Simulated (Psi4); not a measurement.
**UBHLYP/cc-pVTZ run of CBrCl (SMILES Cl[C]Br)**

Aim: the vertical triplet–singlet gap of CBrCl at UBHLYP/cc-pVTZ, from 2 runs. 

The results are computed with Psi4 1.11.

2 further runs of the same task are left out: 2 set aside as unsound or not needed.

## 1. The system as given

The species is CBrCl (3 atoms), meant as a triplet with charge 0. As SMILES, `Cl[C]Br`. The coordinates come from a GFN2-xTB relaxation.

Bond lengths: Cl1–C2 1.645 Å, C2–Br3 1.822 Å. Angles: Cl1–C2–Br3 129.6°.

## 2. Energy and gradient at UBHLYP/cc-pVTZ

The input, cbrcl.py:

```python
import psi4

psi4.set_memory(1600000000)
psi4.set_num_threads(1)
psi4.core.set_output_file('run.log', False)

geom = psi4.geometry("""
0 3
Cl     1.59084704    -2.39454756     0.61739242
C     -0.66066715    -0.51568736    -0.41685469
Br    -0.93017989     2.91023492    -0.20053774
units au
symmetry c1
""")

psi4.set_options({
    'basis': 'cc-pVTZ',
    'reference': 'uks',
    'puream': True,
    'e_convergence': 1e-09,
    'd_convergence': 1e-08,
    'scf_type': 'pk',
    'dft_radial_points': 99,
    'dft_spherical_points': 590,
    'maxiter': 200,
})

energy_value, wavefunction = psi4.gradient("BHHLYP", return_wfn=True)
psi4.oeprop(wavefunction, "LOWDIN_CHARGES", "QUADRUPOLE", "WIBERG_LOWDIN_INDICES", title="BHHLYP")
print('gradient / Eh bohr^-1')
print(energy_value.np.round(6))
print(f'energy = {wavefunction.energy():.10f} Eh')
```

The run is started by

```bash
$ python cbrcl.py
```

run.log:

```text
[...]
  Running in c1 symmetry.
[...]
  Nuclear repulsion =  194.127064001984877
[...]
  Multiplicity = 3
[...]
  Nalpha       = 30
  Nbeta        = 28
[...]
    Number of basis functions: 107
[...]
   @UKS iter   1: -3072.16159258670450   -1.37066e+00   9.73411e-03 DIIS/ADIIS
[...]
   @UKS iter  14: -3072.37263120982198    0.00000e+00   3.79468e-09 DIIS
[...]
   @S^2 Observed:                2.012937227E+00
[...]
    Orbital Energies [Eh]
    ---------------------
    Alpha Occupied:
       1A   -485.638493     2A   -102.866059     3A    -63.556429
       4A    -57.197399     5A    -57.194648     6A    -57.194549
       7A    -10.712659     8A     -9.934697     9A     -9.173772
      10A     -7.586339    11A     -7.580932    12A     -7.580386
      13A     -6.920744    14A     -6.910802    15A     -6.910739
      16A     -2.895576    17A     -2.892070    18A     -2.891977
      19A     -2.882840    20A     -2.882839    21A     -1.046586
      22A     -0.938268    23A     -0.703900    24A     -0.535812
      25A     -0.498732    26A     -0.493749    27A     -0.401966
      28A     -0.388097    29A     -0.327958    30A     -0.271271
    Alpha Virtual:
[...]
  @UKS Final Energy: -3072.37263120982198
   => Energetics <=
    Nuclear Repulsion Energy =            194.1270640019848770
    One-Electron Energy =               -4654.7577889492167742
    Two-Electron Energy =                1452.0548244506305764
    DFT Exchange-Correlation Energy =     -63.7967307132209243
    Empirical Dispersion Energy =           0.0000000000000000
    VV10 Nonlocal Energy =                  0.0000000000000000
    Total Energy =                      -3072.3726312098219751
[...]
  -Total Gradient:
     Atom            X                  Y                   Z
    ------   -----------------  -----------------  -----------------
       1       -0.009397791210     0.007222602351     0.000000000000
       2        0.009212200588    -0.003254247206     0.000000000000
       3        0.000186065205    -0.003971650671     0.000000000000
[...]
 Multipole Moments:
 ------------------------------------------------------------------------------------
     Multipole            Electronic (a.u.)      Nuclear  (a.u.)        Total (a.u.)
 ------------------------------------------------------------------------------------
 L = 1.  Multiply by 2.5417464519 to convert [e a0] to [Debye]
 Dipole X            :         -2.2653909            2.3767327            0.1113419
 Dipole Y            :          6.4283515           -6.3567514            0.0716001
 Dipole Z            :         -0.0000000           -0.0000000           -0.0000000
 Magnitude           :                                                    0.1323767
 L = 2.  Multiply by 1.3450342976 to convert [e a0^2] to [Debye ang]
 Quadrupole XX       :       -107.1276419           80.4592252          -26.6684167
 Quadrupole XY       :        151.7533247         -152.4285679           -0.6752433
[...]
```

On the terminal:

```text
gradient / Eh bohr^-1
[[-0.009398  0.007223  0.      ]
 [ 0.009212 -0.003254  0.      ]
 [ 0.000186 -0.003972  0.      ]]
energy = -3072.3726312098 Eh
```

Wall time 2.1 min (1 thread of Intel Xeon 6975P-C (Granite Rapids), shared host); peak memory 1.4 GiB.

## 3. The singlet: a single-point energy at BHLYP/cc-pVTZ

The input, cbrcl.xyz:

```xyz
3
CBrCl
Cl     0.841840    -1.267140     0.326710
C     -0.349610    -0.272890    -0.220590
Br    -0.492230     1.540030    -0.106120
```

The input, cbrcl_ase.py:

```python
import numpy as np
from ase.calculators.psi4 import Psi4
from ase.io import read

atoms = read('cbrcl.xyz')
calc = Psi4(atoms=atoms, method='bhhlyp', basis='cc-pVTZ', memory='1600MB', num_threads=1, charge=0, multiplicity=1, label='calc', reference='rks')
calc.psi4.set_options({'puream': True, 'e_convergence': 1e-09, 'd_convergence': 1e-08, 'scf_type': 'pk', 'dft_radial_points': 99, 'dft_spherical_points': 590})
atoms.calc = calc

print(f'energy: {atoms.get_potential_energy():.6f} eV')
```

The run is started by

```bash
$ python cbrcl_ase.py
```

calc.dat:

```text
[...]
  Running in c1 symmetry.
[...]
  Nuclear repulsion =  194.127063731705590
[...]
  Multiplicity = 1
[...]
  Nalpha       = 29
  Nbeta        = 29
[...]
    Number of basis functions: 107
[...]
   @RKS iter   1: -3072.15728738921007   -1.36636e+00   9.89142e-03 ADIIS/DIIS
[...]
   @RKS iter  12: -3072.37218570699952   -2.63753e-11   5.61724e-09 DIIS
[...]
    Orbital Energies [Eh]
    ---------------------
    Doubly Occupied:
       1A   -485.641102     2A   -102.874744     3A    -63.559541
       4A    -57.199800     5A    -57.198217     6A    -57.197168
       7A    -10.718232     8A     -9.944187     9A     -9.176622
      10A     -7.594657    11A     -7.590903    12A     -7.588269
      13A     -6.922064    14A     -6.915924    15A     -6.912311
      16A     -2.897791    17A     -2.895912    18A     -2.892765
      19A     -2.887002    20A     -2.886670    21A     -1.046362
      22A     -0.936846    23A     -0.679824    24A     -0.531467
      25A     -0.475293    26A     -0.472467    27A     -0.392869
      28A     -0.387246    29A     -0.273068
[...]
  @RKS Final Energy: -3072.37218570699952
   => Energetics <=
    Nuclear Repulsion Energy =            194.1270637317055900
    One-Electron Energy =               -4654.4607597802478267
    Two-Electron Energy =                1451.7450388575011857
    DFT Exchange-Correlation Energy =     -63.7835285159587002
    Empirical Dispersion Energy =           0.0000000000000000
    VV10 Nonlocal Energy =                  0.0000000000000000
    Total Energy =                      -3072.3721857069995167
[...]
 Multipole Moments:
 ------------------------------------------------------------------------------------
     Multipole            Electronic (a.u.)      Nuclear  (a.u.)        Total (a.u.)
 ------------------------------------------------------------------------------------
 L = 1.  Multiply by 2.5417464519 to convert [e a0] to [Debye]
 Dipole X            :         -1.9833511            2.3676990            0.3843478
 Dipole Y            :          6.5265746           -6.3293343            0.1972404
 Dipole Z            :         -0.3934515            0.6250406            0.2315891
 Magnitude           :                                                    0.4901638
[...]
```

The script printed:

```text
energy: -83603.505556 eV
```

Wall time 28 s (1 thread of Intel Xeon 6975P-C (Granite Rapids), shared host); peak memory 1.4 GiB.

## 4. Summary of results

At UBHLYP/cc-pVTZ:

```
                                        quantity           value
                           triplet: total energy  -3072.37263 Eh
                          triplet: dipole moment          0.34 D
     triplet: HOMO energy (highest over α and β)        -7.38 eV
      triplet: LUMO energy (lowest over α and β)        -2.02 eV
                                   triplet: ⟨S²⟩           2.013
               triplet: largest force on an atom      0.609 eV/Å
                           singlet: total energy  -3072.37219 Eh
                          singlet: dipole moment          1.25 D
                            singlet: HOMO energy        -7.43 eV
                            singlet: LUMO energy        -1.87 eV
                          singlet: HOMO–LUMO gap         5.56 eV
vertical energy of the singlet above the triplet        0.012 eV
```

**Reading.** At this shape the singlet lies 0.01 eV (1.2 kJ/mol) above the triplet. The largest force (triplet) is 0.61 eV/Å: the shape isn't a stationary point for this species at this level.
